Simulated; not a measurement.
# TiNb3B: a trial structure relaxed, part 3 of 4

Where does this trial cell of TiNb3B go when cell and atoms are let free?

DFT PBE, scalar-relativistic, plane waves, PAW. The steps go on from the part before.

## 4. Spin check on a coarse mesh

Input file input.yaml:

```yaml
crystal:
  lattice:
    - [5.420518922, 0.0, 0.0]
    - [-2.710259461, 4.6943070881, 0.0]
    - [0.0, 0.0, 4.0875057415]
  atoms:
    - { symbol: Ti, position: [0.0, 0.0, 0.5], spin: 1.0 }
    - { symbol: Nb, position: [0.4829394679, 0.0, 0.5], spin: 1.0 }
    - { symbol: Nb, position: [0.0, 0.4829394679, 0.5], spin: 1.0 }
    - { symbol: Nb, position: [0.5170605321, 0.5170605321, 0.5], spin: 1.0 }
    - { symbol: B, position: [0.0, 0.0, 0.0] }
basis:
  ecutwfc: 420
kpoints:
  mp_grid: { grid: [6, 6, 4] }
hamiltonian:
  xc: pbe
scf:
  occupations: { method: gaussian, width: 0.1 }
  lower_state_search: "off"
output:
  forces: true
  stress: true
  eigenvalues: true
  populations: true
magnetization:
  spin_polarized: true
```

The run is started by

```sh
> dft run input.yaml --threads 1 --pin off --max-ram 2560MiB --backend cpu --events-out ev --progress --plain --runs-dir out
```

What it wrote (excerpt; [...] marks lines left out):

```text
[...]
SCF converged after 16 iterations
Magnetization: 0.0000 μB (27.0000 up, 27.0000 down)
Absolute magnetization: 0.0000 μB (∫|ρ↑−ρ↓|, with the PAW one-centre terms)
Spin contamination: 0.0000 ħ² per cell (⟨S²⟩ above its minimum at these occupations)
[...]
        0.000000      -0.031162       0.000000
        0.000000       0.000000      -0.012465
  P = ⅓ Tr σ = -0.0249 GPa (-0.249 kbar)
--- Band table (eV; the first three rows and the last of 42) ---
[...]
--- Löwdin populations: 5 sites ---
  site symbol       q [e]    m [muB]
     0     Ti     11.5118     0.0000
     1     Nb     12.8971     0.0000
     2     Nb     12.8971     0.0000
     3     Nb     12.8971     0.0000
     4      B      3.6494    -0.0000
  spilling = 0.002731 (of n_electrons = 54.000000)
```

It took 19 s on 1 thread of AMD EPYC 7R43 (Zen 3), shared host; peak memory 0.48 GiB.

Per atom:

| atom | Löwdin electrons |
| --- | --- |
| Ti1 | 11.51 |
| Nb2 | 12.90 |
| Nb3 | 12.90 |
| Nb4 | 12.90 |
| B5 | 3.65 |

The same cell is solved with trial moments on Nb and Ti. The largest site moment that stays is 0.00 μB and the cell's total 0.00 μB. The workflow keeps spin only above 0.25 μB on a site, so the next run goes without spin.

## 5. Full relaxation

The end of the coarse run is made exact in the group found at a tolerance of 0.06 Å and reduced to its primitive cell.

Input file input.yaml:

```yaml
crystal:
  lattice:
    - [5.420518922, 0.0, 0.0]
    - [-2.710259461, 4.6943070881, 0.0]
    - [0.0, 0.0, 4.0875057415]
  atoms:
    - { symbol: Ti, position: [0.0, 0.0, 0.5] }
    - { symbol: Nb, position: [0.4829394679, 0.0, 0.5] }
    - { symbol: Nb, position: [0.0, 0.4829394679, 0.5] }
    - { symbol: Nb, position: [0.5170605321, 0.5170605321, 0.5] }
    - { symbol: B, position: [0.0, 0.0, 0.0] }
basis:
  ecutwfc: 420
kpoints:
  mp_grid: { grid: [12, 12, 10] }
hamiltonian:
  xc: pbe
scf:
  occupations: { method: gaussian, width: 0.1 }
output:
  forces: true
  stress: true
  eigenvalues: true
relax:
  adjacent_minimum: "off"
  f_tol: 0.01
  max_steps: 80
  cell: { stress_tol: 0.05 }
```

The run is started by

```sh
> dft run input.yaml --threads 1 --pin off --max-ram 2560MiB --backend cpu --events-out ev --progress --plain --runs-dir out
```

What it wrote:

```text
Warning: RAYON_NUM_THREADS=1 ignored (pool sized by the plan → 1); use --threads N
[... 10 set-up lines as earlier in the session ...]
Crystal: 5 atoms, lattice volume = 104.009 Å³
Basis set: ecut = 420 eV, 2047 PW (Γ), exchange–correlation on 80×80×60 points (8 copies of the dense FFT grid, shifted against one another)
Bands: 33, of which v1, the nominal top of the filled ones, is band 27 counted from 1 (26 counted from 0)
[... 1 set-up line as earlier in the session ...]
Space group: P-62m (ITA 189), of the structure as read, at distance tolerance 4.7e-5 Å
k-points: 114 of 1440 (time reversal used)
[... 10 set-up lines as earlier in the session ...]
SCF iter   1: F=—  HF=-16304.505369 eV  |F-HF|=—  |Δ(HF+E_count)|=         —  Δρ=9.78e-3  dr2=2.18e-1  ethr=1.77e-3  ⟨swp⟩=4.8  Hψ=15193  notcnv=0
preconditioner: auto → Kerker (q_TF=auto, 2.446 Å⁻¹)  [metal: Δε(μ)=0.006 eV  Ē_g=3.181 eV  σ=0.100 eV  W_gap=0.04  n_scr=26 (ndim 8)  ℏωp=17.1 eV  f_vac=0.000  D(μ)=7.27/eV (n_scr^D=82)]
SCF iter   2: F=—  HF=-16304.481715 eV  |F-HF|=—  |Δ(HF+E_count)|=   2.37e-2  Δρ=4.29e-3  dr2=3.70e-2  ethr=4.04e-4  ⟨swp⟩=1.1  Hψ=4686  notcnv=0
SCF iter   3: F=—  HF=-16304.477246 eV  |F-HF|=—  |Δ(HF+E_count)|=   4.47e-3  Δρ=7.97e-4  dr2=7.90e-4  ethr=6.85e-5  ⟨swp⟩=2.0  Hψ=4520  notcnv=0
SCF iter   4: F=—  HF=-16304.477325 eV  |F-HF|=—  |Δ(HF+E_count)|=   7.84e-5  Δρ=2.30e-4  dr2=1.02e-4  ethr=1.46e-6  ⟨swp⟩=2.3  Hψ=4908  notcnv=0
SCF iter   5: F=—  HF=-16304.477334 eV  |F-HF|=—  |Δ(HF+E_count)|=   9.57e-6  Δρ=6.35e-5  dr2=9.16e-6  ethr=1.88e-7  ⟨swp⟩=2.1  Hψ=4151  notcnv=0
SCF iter   6: F=—  HF=-16304.477324 eV  |F-HF|=—  |Δ(HF+E_count)|=   1.06e-5  Δρ=1.78e-5  dr2=3.67e-7  ethr=1.70e-8  ⟨swp⟩=2.0  Hψ=4451  notcnv=0  defer=9
SCF iter   7: F=-16304.477324 eV  HF=-16304.477324 eV  |F-HF|=4.10e-8  |Δ(HF+E_count)|=   1.96e-8  Δρ=6.05e-6  dr2=6.10e-8  ethr=1.85e-10  ⟨swp⟩=7.2  Hψ=14287  notcnv=0
SCF 1 converged in 7 iterations: F = -16304.477324 eV  dr2 = 6.10e-8
relax step   1: F+E_penalty+E_count = -16304.47732358 eV  Δ(F+E_penalty+E_count) = +0.000e0 eV  max|allowed force component| = 1.777e-1 eV/Å  Δτ_max = 0.0000 Å  P = +0.269 GPa  Ω = 104.009 Å³  (7 SCF iters, dr2 threshold 1.00e-7 eV, accepted)
Crystal: 5 atoms, lattice volume = 104.129 Å³
[... 2 set-up lines as earlier in the session ...]
iter 1 solved again at ethr=1.82e-5 eV; its pass at ethr=3.10e-3 eV (dr2=9.83e-3 eV) is discarded
SCF iter   1: F=—  HF=-16304.491589 eV  |F-HF|=—  |Δ(HF+E_count)|=         —  Δρ=3.00e-3  dr2=1.04e-2  ethr=1.82e-5  ⟨swp⟩=2.0  Hψ=17122  notcnv=0
preconditioner: auto → Kerker (q_TF=auto, 2.445 Å⁻¹)  [metal: Δε(μ)=0.010 eV  Ē_g=3.179 eV  σ=0.100 eV  W_gap=0.06  n_scr=26 (ndim 8)  ℏωp=17.1 eV  f_vac=0.000  D(μ)=6.70/eV (n_scr^D=70)]
SCF iter   2: F=—  HF=-16304.489542 eV  |F-HF|=—  |Δ(HF+E_count)|=   2.05e-3  Δρ=1.76e-3  dr2=3.30e-3  ethr=1.82e-5  ⟨swp⟩=1.0  Hψ=3762  notcnv=0
SCF iter   3: F=—  HF=-16304.488618 eV  |F-HF|=—  |Δ(HF+E_count)|=   9.24e-4  Δρ=2.38e-4  dr2=4.61e-5  ethr=6.12e-6  ⟨swp⟩=2.0  Hψ=5985  notcnv=0
SCF iter   4: F=—  HF=-16304.488615 eV  |F-HF|=—  |Δ(HF+E_count)|=   2.56e-6  Δρ=6.58e-5  dr2=4.39e-6  ethr=8.53e-8  ⟨swp⟩=2.4  Hψ=5653  notcnv=0
SCF iter   5: F=—  HF=-16304.488616 eV  |F-HF|=—  |Δ(HF+E_count)|=   1.11e-6  Δρ=2.01e-5  dr2=5.10e-7  ethr=8.13e-9  ⟨swp⟩=2.1  Hψ=4942  notcnv=0
SCF iter   6: F=-16304.488616 eV  HF=-16304.488616 eV  |F-HF|=1.29e-8  |Δ(HF+E_count)|=   1.17e-7  Δρ=5.56e-6  dr2=3.55e-8  ethr=9.26e-10  ⟨swp⟩=5.7  Hψ=14683  notcnv=0
SCF 2 converged in 6 iterations: F = -16304.488616 eV  dr2 = 3.55e-8
relax step   2: F+E_penalty+E_count = -16304.48861641 eV  Δ(F+E_penalty+E_count) = -1.129e-2 eV  max|allowed force component| = 7.760e-2 eV/Å  Δτ_max = 0.0296 Å  P = +0.273 GPa  Ω = 104.129 Å³  energy of the carried Pulay correction = -2.763e-5 eV  (6 SCF iters, dr2 threshold 5.00e-7 eV, accepted)
Crystal: 5 atoms, lattice volume = 104.754 Å³
iter 1 solved again at ethr=2.06e-5 eV; its pass at ethr=3.10e-3 eV (dr2=1.11e-2 eV) is discarded
SCF iter   1: F=—  HF=-16304.494482 eV  |F-HF|=—  |Δ(HF+E_count)|=         —  Δρ=2.71e-3  dr2=1.13e-2  ethr=2.06e-5  ⟨swp⟩=2.0  Hψ=16657  notcnv=0
preconditioner: auto → Kerker (q_TF=auto, 2.443 Å⁻¹)  [metal: Δε(μ)=0.014 eV  Ē_g=3.160 eV  σ=0.100 eV  W_gap=0.08  n_scr=26 (ndim 8)  ℏωp=17.0 eV  f_vac=0.000  D(μ)=6.74/eV (n_scr^D=70)]
SCF iter   2: F=—  HF=-16304.492833 eV  |F-HF|=—  |Δ(HF+E_count)|=   1.65e-3  Δρ=1.47e-3  dr2=2.79e-3  ethr=2.06e-5  ⟨swp⟩=1.3  Hψ=3804  notcnv=0
SCF iter   3: F=—  HF=-16304.492158 eV  |F-HF|=—  |Δ(HF+E_count)|=   6.75e-4  Δρ=2.67e-4  dr2=7.60e-5  ethr=5.17e-6  ⟨swp⟩=2.3  Hψ=5585  notcnv=0
SCF iter   4: F=—  HF=-16304.492142 eV  |F-HF|=—  |Δ(HF+E_count)|=   1.65e-5  Δρ=6.51e-5  dr2=4.64e-6  ethr=1.41e-7  ⟨swp⟩=2.1  Hψ=5013  notcnv=0
SCF iter   5: F=—  HF=-16304.492142 eV  |F-HF|=—  |Δ(HF+E_count)|=   7.74e-7  Δρ=2.06e-5  dr2=6.63e-7  ethr=8.60e-9  ⟨swp⟩=2.0  Hψ=4966  notcnv=0
SCF iter   6: F=-16304.492142 eV  HF=-16304.492142 eV  |F-HF|=1.03e-8  |Δ(HF+E_count)|=   1.02e-7  Δρ=5.41e-6  dr2=3.75e-8  ethr=6.97e-10  ⟨swp⟩=5.9  Hψ=14974  notcnv=0
SCF 3 converged in 6 iterations: F = -16304.492142 eV  dr2 = 3.75e-8
relax step   3: F+E_penalty+E_count = -16304.49214245 eV  Δ(F+E_penalty+E_count) = -3.526e-3 eV  max|allowed force component| = 2.590e-2 eV/Å  Δτ_max = 0.0236 Å  P = -0.191 GPa  Ω = 104.754 Å³  energy of the carried Pulay correction = -1.711e-4 eV  (6 SCF iters, dr2 threshold 3.76e-7 eV, accepted)
Crystal: 5 atoms, lattice volume = 104.518 Å³
iter 1 solved again at ethr=4.55e-6 eV; its pass at ethr=3.10e-3 eV (dr2=2.46e-3 eV) is discarded
SCF iter   1: F=—  HF=-16304.493771 eV  |F-HF|=—  |Δ(HF+E_count)|=         —  Δρ=1.47e-3  dr2=2.67e-3  ethr=4.55e-6  ⟨swp⟩=2.4  Hψ=18650  notcnv=0
preconditioner: auto → Kerker (q_TF=auto, 2.444 Å⁻¹)  [metal: Δε(μ)=0.008 eV  Ē_g=3.174 eV  σ=0.100 eV  W_gap=0.05  n_scr=26 (ndim 8)  ℏωp=17.0 eV  f_vac=0.000  D(μ)=6.63/eV (n_scr^D=70)]
SCF iter   2: F=—  HF=-16304.493244 eV  |F-HF|=—  |Δ(HF+E_count)|=   5.27e-4  Δρ=8.46e-4  dr2=7.93e-4  ethr=4.55e-6  ⟨swp⟩=1.0  Hψ=3785  notcnv=0
SCF iter   3: F=—  HF=-16304.493001 eV  |F-HF|=—  |Δ(HF+E_count)|=   2.43e-4  Δρ=1.75e-4  dr2=5.04e-5  ethr=1.47e-6  ⟨swp⟩=2.5  Hψ=5559  notcnv=0
SCF iter   4: F=—  HF=-16304.492978 eV  |F-HF|=—  |Δ(HF+E_count)|=   2.28e-5  Δρ=4.95e-5  dr2=3.14e-6  ethr=9.33e-8  ⟨swp⟩=2.1  Hψ=4886  notcnv=0
SCF iter   5: F=—  HF=-16304.492979 eV  |F-HF|=—  |Δ(HF+E_count)|=   2.16e-7  Δρ=1.67e-5  dr2=4.06e-7  ethr=5.82e-9  ⟨swp⟩=2.4  Hψ=6152  notcnv=0
SCF iter   6: F=-16304.492979 eV  HF=-16304.492979 eV  |F-HF|=5.21e-9  |Δ(HF+E_count)|=   2.47e-8  Δρ=4.22e-6  dr2=2.21e-8  ethr=4.61e-10  ⟨swp⟩=5.2  Hψ=13636  notcnv=0
SCF 4 converged in 6 iterations: F = -16304.492979 eV  dr2 = 2.21e-8
relax step   4: F+E_penalty+E_count = -16304.49297869 eV  Δ(F+E_penalty+E_count) = -8.362e-4 eV  max|allowed force component| = 5.268e-3 eV/Å  Δτ_max = 0.0143 Å  P = +0.130 GPa  Ω = 104.518 Å³  energy of the carried Pulay correction = -1.171e-4 eV  (6 SCF iters, dr2 threshold 2.49e-7 eV, accepted)
Crystal: 5 atoms, lattice volume = 104.659 Å³
iter 1 solved again at ethr=2.65e-6 eV; its pass at ethr=3.10e-3 eV (dr2=1.43e-3 eV) is discarded
SCF iter   1: F=—  HF=-16304.493532 eV  |F-HF|=—  |Δ(HF+E_count)|=         —  Δρ=1.15e-3  dr2=1.52e-3  ethr=2.65e-6  ⟨swp⟩=2.3  Hψ=16898  notcnv=0
preconditioner: auto → Kerker (q_TF=auto, 2.443 Å⁻¹)  [metal: Δε(μ)=0.003 eV  Ē_g=3.169 eV  σ=0.100 eV  W_gap=0.02  n_scr=26 (ndim 8)  ℏωp=17.0 eV  f_vac=0.000  D(μ)=6.78/eV (n_scr^D=70)]
SCF iter   2: F=—  HF=-16304.493239 eV  |F-HF|=—  |Δ(HF+E_count)|=   2.93e-4  Δρ=6.81e-4  dr2=4.98e-4  ethr=2.65e-6  ⟨swp⟩=1.0  Hψ=3762  notcnv=0
SCF iter   3: F=—  HF=-16304.493096 eV  |F-HF|=—  |Δ(HF+E_count)|=   1.42e-4  Δρ=9.11e-5  dr2=7.72e-6  ethr=9.22e-7  ⟨swp⟩=2.0  Hψ=5965  notcnv=0
SCF iter   4: F=—  HF=-16304.493083 eV  |F-HF|=—  |Δ(HF+E_count)|=   1.30e-5  Δρ=2.93e-5  dr2=8.03e-7  ethr=1.43e-8  ⟨swp⟩=2.2  Hψ=5171  notcnv=0
SCF iter   5: F=—  HF=-16304.493084 eV  |F-HF|=—  |Δ(HF+E_count)|=   2.28e-7  Δρ=7.79e-6  dr2=9.02e-8  ethr=1.49e-9  ⟨swp⟩=2.2  Hψ=4845  notcnv=0
SCF iter   6: F=-16304.493084 eV  HF=-16304.493084 eV  |F-HF|=2.50e-9  |Δ(HF+E_count)|=   1.88e-8  Δρ=2.19e-6  dr2=5.09e-9  ethr=1.66e-10  ⟨swp⟩=4.8  Hψ=12557  notcnv=0
SCF 5 converged in 6 iterations: F = -16304.493084 eV  dr2 = 5.09e-9
relax step   5: F+E_penalty+E_count = -16304.49308361 eV  Δ(F+E_penalty+E_count) = -1.049e-4 eV  max|allowed force component| = 8.771e-4 eV/Å  Δτ_max = 0.0114 Å  P = +0.010 GPa  Ω = 104.659 Å³  energy of the carried Pulay correction = -1.495e-4 eV  (6 SCF iters, dr2 threshold 8.97e-8 eV, accepted)
Crystal: 5 atoms, lattice volume = 104.664 Å³
iter 1 solved again at ethr=2.57e-8 eV; its pass at ethr=3.10e-3 eV (dr2=1.39e-5 eV) is discarded
SCF iter   1: F=—  HF=-16304.493100 eV  |F-HF|=—  |Δ(HF+E_count)|=         —  Δρ=1.22e-4  dr2=1.51e-5  ethr=2.57e-8  ⟨swp⟩=2.3  Hψ=16926  notcnv=0
preconditioner: auto → Kerker (q_TF=auto, 2.443 Å⁻¹)  [metal: Δε(μ)=0.003 eV  Ē_g=3.169 eV  σ=0.100 eV  W_gap=0.02  n_scr=26 (ndim 8)  ℏωp=17.0 eV  f_vac=0.000  D(μ)=6.75/eV (n_scr^D=70)]
SCF iter   2: F=—  HF=-16304.493084 eV  |F-HF|=—  |Δ(HF+E_count)|=   1.59e-5  Δρ=7.51e-5  dr2=5.70e-6  ethr=2.57e-8  ⟨swp⟩=1.0  Hψ=3762  notcnv=0
SCF iter   3: F=—  HF=-16304.493083 eV  |F-HF|=—  |Δ(HF+E_count)|=   1.38e-6  Δρ=7.96e-6  dr2=3.87e-8  ethr=1.06e-8  ⟨swp⟩=2.0  Hψ=5982  notcnv=0
SCF iter   4: F=—  HF=-16304.493086 eV  |F-HF|=—  |Δ(HF+E_count)|=   2.46e-6  Δρ=1.79e-6  dr2=4.15e-9  ethr=7.18e-11  ⟨swp⟩=2.0  Hψ=6057  notcnv=0
SCF iter   5: F=—  HF=-16304.493086 eV  |F-HF|=—  |Δ(HF+E_count)|=  7.39e-10  Δρ=4.87e-7  dr2=2.86e-10  ethr=7.69e-12  ⟨swp⟩=2.1  Hψ=5817  notcnv=0
SCF iter   6: F=-16304.493086 eV  HF=-16304.493086 eV  |F-HF|=5.46e-12  |Δ(HF+E_count)|=  9.09e-11  Δρ=1.66e-7  dr2=3.14e-11  ethr=1.00e-12  ⟨swp⟩=4.2  Hψ=12839  notcnv=0
SCF 6 converged in 6 iterations: F = -16304.493086 eV  dr2 = 3.14e-11
relax step   6: F+E_penalty+E_count = -16304.49308551 eV  Δ(F+E_penalty+E_count) = -1.897e-6 eV  max|allowed force component| = 5.377e-4 eV/Å  Δτ_max = 0.0013 Å  P = +0.004 GPa  Ω = 104.664 Å³  energy of the carried Pulay correction = -1.505e-4 eV  (6 SCF iters, accepted)
Initial wavefunctions: pseudopotential atomic-orbital guess (no wavefunctions were taken with the density)
iter 1 solved again at ethr=2.42e-8 eV; its pass at ethr=3.10e-3 eV (dr2=1.31e-5 eV) is discarded
SCF iter   1: F=—  HF=-16304.493237 eV  |F-HF|=—  |Δ(HF+E_count)|=         —  Δρ=4.23e-5  dr2=5.05e-8  ethr=2.42e-8  ⟨swp⟩=4.3  Hψ=26807  notcnv=0
SCF iter   2: F=—  HF=-16304.493236 eV  |F-HF|=—  |Δ(HF+E_count)|=   1.35e-6  Δρ=2.15e-5  dr2=1.29e-8  ethr=9.35e-11  ⟨swp⟩=2.0  Hψ=6607  notcnv=0
SCF iter   3: F=—  HF=-16304.493239 eV  |F-HF|=—  |Δ(HF+E_count)|=   3.36e-6  Δρ=7.42e-7  dr2=2.01e-10  ethr=2.38e-11  ⟨swp⟩=2.0  Hψ=6314  notcnv=0
iter 4 did not close the SCF: its close was put off for the readings that it lacked (scf_convergence_deferred on its scf_iter line)
SCF iter   4: F=-16304.493239 eV  HF=-16304.493239 eV  |F-HF|=1.46e-11  |Δ(HF+E_count)|=   2.58e-9  Δρ=1.27e-7  dr2=7.79e-12  ethr=1.00e-12  ⟨swp⟩=1.4  Hψ=3825  notcnv=0
iter 5 did not close the SCF: its close was put off for the readings that it lacked (scf_convergence_deferred on its scf_iter line)
SCF iter   5: F=-16304.493239 eV  HF=-16304.493239 eV  |F-HF|=3.64e-12  |Δ(HF+E_count)|=  2.18e-11  Δρ=2.39e-8  dr2=6.10e-13  ethr=1.00e-12  ⟨swp⟩=1.0  Hψ=3762  notcnv=0
iter 6 did not close the SCF: its close was put off for the readings that it lacked (scf_convergence_deferred on its scf_iter line)
SCF iter   6: F=-16304.493239 eV  HF=-16304.493239 eV  |F-HF|=3.64e-12  |Δ(HF+E_count)|=  3.64e-12  Δρ=6.39e-9  dr2=4.92e-14  ethr=1.00e-12  ⟨swp⟩=1.0  Hψ=3762  notcnv=0
iter 7 did not close the SCF: its close was put off for the readings that it lacked (scf_convergence_deferred on its scf_iter line)
SCF iter   7: F=-16304.493239 eV  HF=-16304.493239 eV  |F-HF|=5.46e-12  |Δ(HF+E_count)|=  1.82e-12  Δρ=1.72e-9  dr2=2.75e-15  ethr=1.00e-12  ⟨swp⟩=1.0  Hψ=3762  notcnv=0
SCF iter   8: F=-16304.493239 eV  HF=-16304.493239 eV  |F-HF|=0.00e0  |Δ(HF+E_count)|=  1.82e-12  Δρ=5.12e-10  dr2=2.79e-16  ethr=1.00e-12  ⟨swp⟩=1.1  Hψ=8036  notcnv=0
SCF 7 converged in 8 iterations: F = -16304.493239 eV  dr2 = 2.79e-16
relax step   7: F+E_penalty+E_count = -16304.49323944 eV  Δ(F+E_penalty+E_count) = -1.539e-4 eV  max|allowed force component| = 5.373e-4 eV/Å  Δτ_max = 0.0000 Å  P = +0.005 GPa  Ω = 104.664 Å³  stress off target by 6.30e-3 GPa  SCF on the basis re-selected at this cell (its energy is not comparable with the rows above)  (8 SCF iters)
basis re-selected at this cell: Δ(F+E_penalty+E_count) = -1.539e-4 eV, ΔP = +0.000 GPa vs the last step (what re-selecting the basis moved, of the pressure what is left beyond the Pulay correction that the steps carried, after the strain that the cell walked since its last selection, with what the two solves' SCF thresholds leave and, on support functions, any second-order correction that the steps lacked; it is no measure of the basis error at this ecutwfc). This SCF's stress stands 6.30e-3 GPa from its target on what of the cell is left free (relax.cell.stress_tol is 5.00e-2 GPa) and its largest allowed force component is 5.37e-4 eV/Å (relax.f_tol is 1.00e-2 eV/Å): within both
SCF converged after 8 iterations
Free energy (F): -16304.493239 eV
Harris-Foulkes:  -16304.493239 eV  (|F-HF|=0.00e0)
Internal energy: -16304.459491 eV  (E = F + TS)
E sigma→0 (E₀):  -16304.476365 eV
Entropy (-TS):   -0.033749 eV (-6.750 meV/atom)
Fermi energy:    11.504056 eV
--- Per-component energies (eV) ---
  E_band       = -623.226039
  E_kinetic    = 1499.300481
  E_local      = -4488.012882  (includes V_loc(G=0)·N_el)
  E_nonlocal   = 388.898671
  E_hartree    = 1633.945704
  E_xc         = -649.930979
  E_vxc        = -790.629213  (∫ρ·V_xc dr)
  E_paw        = -10349.336353  (= ΣΔE_a)
  E_vpaw       = -500.674654  (= ΣTr[D̂ρ^β])
  E_aug_tail   = 0.000150  (compensation charges beyond the density's cutoff)
  E_ewald      = -4339.324284
  E_smearing   = -0.033749  (= −TS)
  E_closure    = -0.000000  (closes the sum)
  Σ components = -16304.493239   (vs F -16304.493239, Δ=0.00e0)
--- Forces (eV/Å), atoms counted from 1 ---
  atom   1  Ti    -0.00000000     0.00000000     0.00000000
  atom   2  Nb    -0.00053732    -0.00000000     0.00000000
  atom   3  Nb     0.00026866    -0.00046533     0.00000000
  atom   4  Nb     0.00026866     0.00046533     0.00000000
  atom   5  B     -0.00000000    -0.00000000     0.00000000
  max |Σ_I F_I| component: 2.76e-17 eV/Å
--- Stress (GPa, compression-positive) ---
        0.003863       0.000000       0.000000
        0.000000       0.003863       0.000000
        0.000000       0.000000       0.006303
  P = ⅓ Tr σ = 0.0047 GPa (0.047 kbar)
--- Band table (eV; the first three rows and the last of 114) ---
  k-point 0: bands = ["-44.5012", "-43.5557", "-43.2936", "-43.2936", "-21.1652", "-21.1652", "-20.8113", "-20.5036", "-19.7965", "-19.6396", "-19.6396", "-19.5614", "-19.5614", "-18.9654", "-18.6501", "-18.6501", "4.3221", "7.2807", "8.2044", "8.2044", "8.3405", "9.4424", "9.9383", "9.9571", "9.9571", "11.1109", "11.1109", "11.9343", "11.9343", "12.1730", "12.1730", "12.3719", "14.1682"]
  k-point 1: bands = ["-44.5012", "-43.5556", "-43.2935", "-43.2935", "-21.1649", "-21.1649", "-20.8114", "-20.5033", "-19.7987", "-19.6394", "-19.6394", "-19.5630", "-19.5630", "-18.9653", "-18.6501", "-18.6501", "4.4244", "7.3004", "8.2143", "8.2143", "8.3180", "9.3437", "9.5882", "9.5882", "10.0360", "11.5841", "11.5841", "12.0182", "12.0555", "12.0555", "12.1755", "12.1755", "14.1492"]
  k-point 2: bands = ["-44.5013", "-43.5554", "-43.2933", "-43.2933", "-21.1643", "-21.1643", "-20.8119", "-20.5026", "-19.8044", "-19.6390", "-19.6390", "-19.5673", "-19.5673", "-18.9650", "-18.6499", "-18.6499", "4.7253", "7.3473", "8.2354", "8.2398", "8.2398", "9.0485", "9.0485", "9.1119", "10.2998", "11.2568", "12.1800", "12.1800", "12.3856", "12.3856", "12.4274", "12.4274", "14.1313"]
  k-point 113: bands = ["-44.4916", "-43.4335", "-43.4335", "-43.2903", "-20.9699", "-20.9699", "-20.8051", "-19.8280", "-19.8280", "-19.7064", "-19.7064", "-19.6951", "-19.5767", "-19.1803", "-19.1803", "-18.9005", "6.0807", "8.8274", "8.8440", "8.8440", "9.9342", "9.9342", "10.1163", "10.1163", "10.1431", "10.3708", "10.3708", "10.7137", "11.7134", "11.7134", "11.9684", "13.2470", "13.2470"]
--- Relaxed structure (6 steps of the walk, 6 accepted, 1 SCFs on fresh bases) ---
  F+E_penalty+E_count = -16304.49323944 eV   max|allowed force component| = 5.373e-4 eV/Å   (the final SCF, on the basis selected at the relaxed cell)
  cell:  # Å, volume = 104.6639 Å³
    - [5.4288481940430495, 0.0, 0.0]
    - [-2.7144240970215248, 4.701520449330554, 0.0]
    - [0.0, 0.0, 4.100634208889587]
  atoms:
    - { symbol: Ti, position: [3.438947336404712e-20, -2.0324573869510358e-19, 0.5] }
    - { symbol: Nb, position: [0.4972730799184649, -2.0324573869510345e-19, 0.5] }
    - { symbol: Nb, position: [-1.3877787807814457e-16, 0.49727307991846464, 0.5] }
    - { symbol: Nb, position: [0.5027269200815352, 0.5027269200815353, 0.5] }
    - { symbol: B, position: [3.438947336404669e-20, -2.0324573869510362e-19, 0.0] }
```

It took 2.9 min on 1 thread of AMD EPYC 7R43 (Zen 3), shared host; peak memory 0.63 GiB.

Step by step:

| step | energy from step 1 (eV/cell) | largest force component (eV/Å) | pressure (GPa) | volume (Å³) |
| --- | --- | --- | --- | --- |
| 1 | 0.0000 | 0.1777 | 0.27 | 104.01 |
| 2 | -0.0113 | 0.0776 | 0.27 | 104.13 |
| 3 | -0.0148 | 0.0259 | -0.19 | 104.75 |
| 4 | -0.0157 | 0.0053 | 0.13 | 104.52 |
| 5 | -0.0158 | 0.0009 | 0.01 | 104.66 |
| 6 | -0.0158 | 0.0005 | 0.00 | 104.66 |
| 7 | -0.0159 | 0.0005 | 0.00 | 104.66 |

Step 1 is the start. Step 7 repeats the geometry before it on a plane-wave basis chosen anew for that cell, so its energy need not be comparable with the rows above.

|  | before | after | change |
| --- | --- | --- | --- |
| a (Å) | 5.421 | 5.429 | +0.2 % |
| b (Å) | 5.421 | 5.429 | +0.2 % |
| c (Å) | 4.088 | 4.101 | +0.3 % |
| volume (Å³/atom) | 20.80 | 20.93 | +0.6 % |
| shortest distance (Å) | 2.044 | 2.050 | +0.3 % |
| space group (0.01 Å) | P-62m | P-62m | same |

Forces and stress were held to the start's 12 operations: a distortion of lower symmetry was not tested.

[end of part 3 of 4]
